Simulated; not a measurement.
# Al12SF6: the cost of one run

Computed with an electronic-structure code (DFT PBE+D3(BJ), scalar-relativistic, plane waves, PAW, unless a step's input says otherwise).

2 further runs of the same task are left out: 2 set aside as unsound or not needed.

## Step 1: The structure to begin with

Symmetry: P-3m1, No. 164, trigonal system. Conventional cell: a = 2.816 Å, b = 2.816 Å, c = 20.599 Å, α = 90.00°, β = 90.00°, γ = 120.00°. Around Al (site symmetry 3m) lie 9 Al at 2.82 Å. Al (site symmetry -3m) is surrounded by 12 Al at 2.82 Å.

As a file:

```
CELL_PARAMETERS angstrom
5.63242 0.00000 0.00000
-2.81621 4.87782 0.00000
0.00000 0.00000 20.59886
ATOMIC_POSITIONS crystal
Al 0.33333 0.16667 0.38837
Al 0.33333 0.66667 0.38837
Al 0.83333 0.16667 0.38837
Al 0.83333 0.66667 0.38837
Al 0.66667 0.33333 0.50000
Al 0.66667 0.83333 0.50000
Al 0.16667 0.33333 0.50000
Al 0.16667 0.83333 0.50000
Al 0.00000 0.50000 0.61163
Al 0.00000 0.00000 0.61163
Al 0.50000 0.50000 0.61163
Al 0.50000 0.00000 0.61163
```

Miller indices refer to the conventional cell of the relaxed bulk, Fm-3m (No. 225): a = 3.983 Å, b = 3.983 Å, c = 3.983 Å, α = 90.00°, β = 90.00°, γ = 90.00°.

It is a (111) slab, 4.6 Å thick as cut, with 16 Å of vacuum, in a 2×2 surface cell; its outer planes are Al (top) and Al (bottom). An earlier relaxation, lower half held, gave -6450.2698 eV, work function 3.85 eV.

## Step 2: SF6, flat, over a hollow (nearest Al) site

The input, input.yaml:

```yaml
crystal:
  lattice:
    - [5.6324246428, 0.0, 0.0]
    - [-2.8162123214, 4.8778228256, 0.0]
    - [0.0, 0.0, 25.7588554632]
  atoms:
    - { symbol: Al, position: [0.3333333333, 0.1666666667, 0.3105728052] }
    - { symbol: Al, position: [0.3333333333, 0.6666666667, 0.3105728052] }
    - { symbol: Al, position: [0.8333333333, 0.1666666667, 0.3105728052] }
    - { symbol: Al, position: [0.8333333333, 0.6666666667, 0.3105728052] }
    - { symbol: Al, position: [0.6666666667, 0.3333333333, 0.3998402703] }
    - { symbol: Al, position: [0.6666666667, 0.8333333333, 0.3998402703] }
    - { symbol: Al, position: [0.1666666667, 0.3333333333, 0.3998402703] }
    - { symbol: Al, position: [0.1666666667, 0.8333333333, 0.3998402703] }
    - { symbol: Al, position: [0.0, 0.5, 0.4891077354] }
    - { symbol: Al, position: [0.0, 0.0, 0.4891077354] }
    - { symbol: Al, position: [0.5, 0.5, 0.4891077354] }
    - { symbol: Al, position: [0.5, 0.0, 0.4891077354] }
    - { symbol: S, position: [0.1666666667, 0.3333333333, 0.6125604255] }
    - { symbol: F, position: [0.3870122271, 0.2379019109, 0.6125604255] }
    - { symbol: F, position: [-0.0536788937, 0.4287647558, 0.6125604255] }
    - { symbol: F, position: [0.4040779501, 0.642863828, 0.6125604255] }
    - { symbol: F, position: [-0.0707446168, 0.0238028387, 0.6125604255] }
    - { symbol: F, position: [0.1666666667, 0.3333333333, 0.6738985545] }
    - { symbol: F, position: [0.1666666667, 0.3333333333, 0.5512222965] }
basis:
  ecutwfc: 420
kpoints:
  mp_grid: { grid: [4, 4, 1] }
hamiltonian:
  xc: pbe
  dispersion: d3bj
scf:
  occupations: { method: gaussian, width: 0.1 }
output:
  forces: true
  eigenvalues: true
  write_density: true
  write_potential: true
  elf: true
  volumetric_format: npy
relax:
  adjacent_minimum: "off"
  f_tol: 0.04
  max_steps: 100
  constraints: [{ sites: [0, 1, 2, 3] }]
efield:
  axis: 3
  dipole_correction: true
  ramp_width: 0.04
```

Started as:

```console
> dft run input.yaml --threads 2 --pin off --max-ram 5120MiB --backend cpu --events-out ev --progress --plain --runs-dir out
```

What time and memory should one allow on 2 threads of Arm Neoverse V1, shared host?

About 12 min, with a peak of 1.2 GiB.
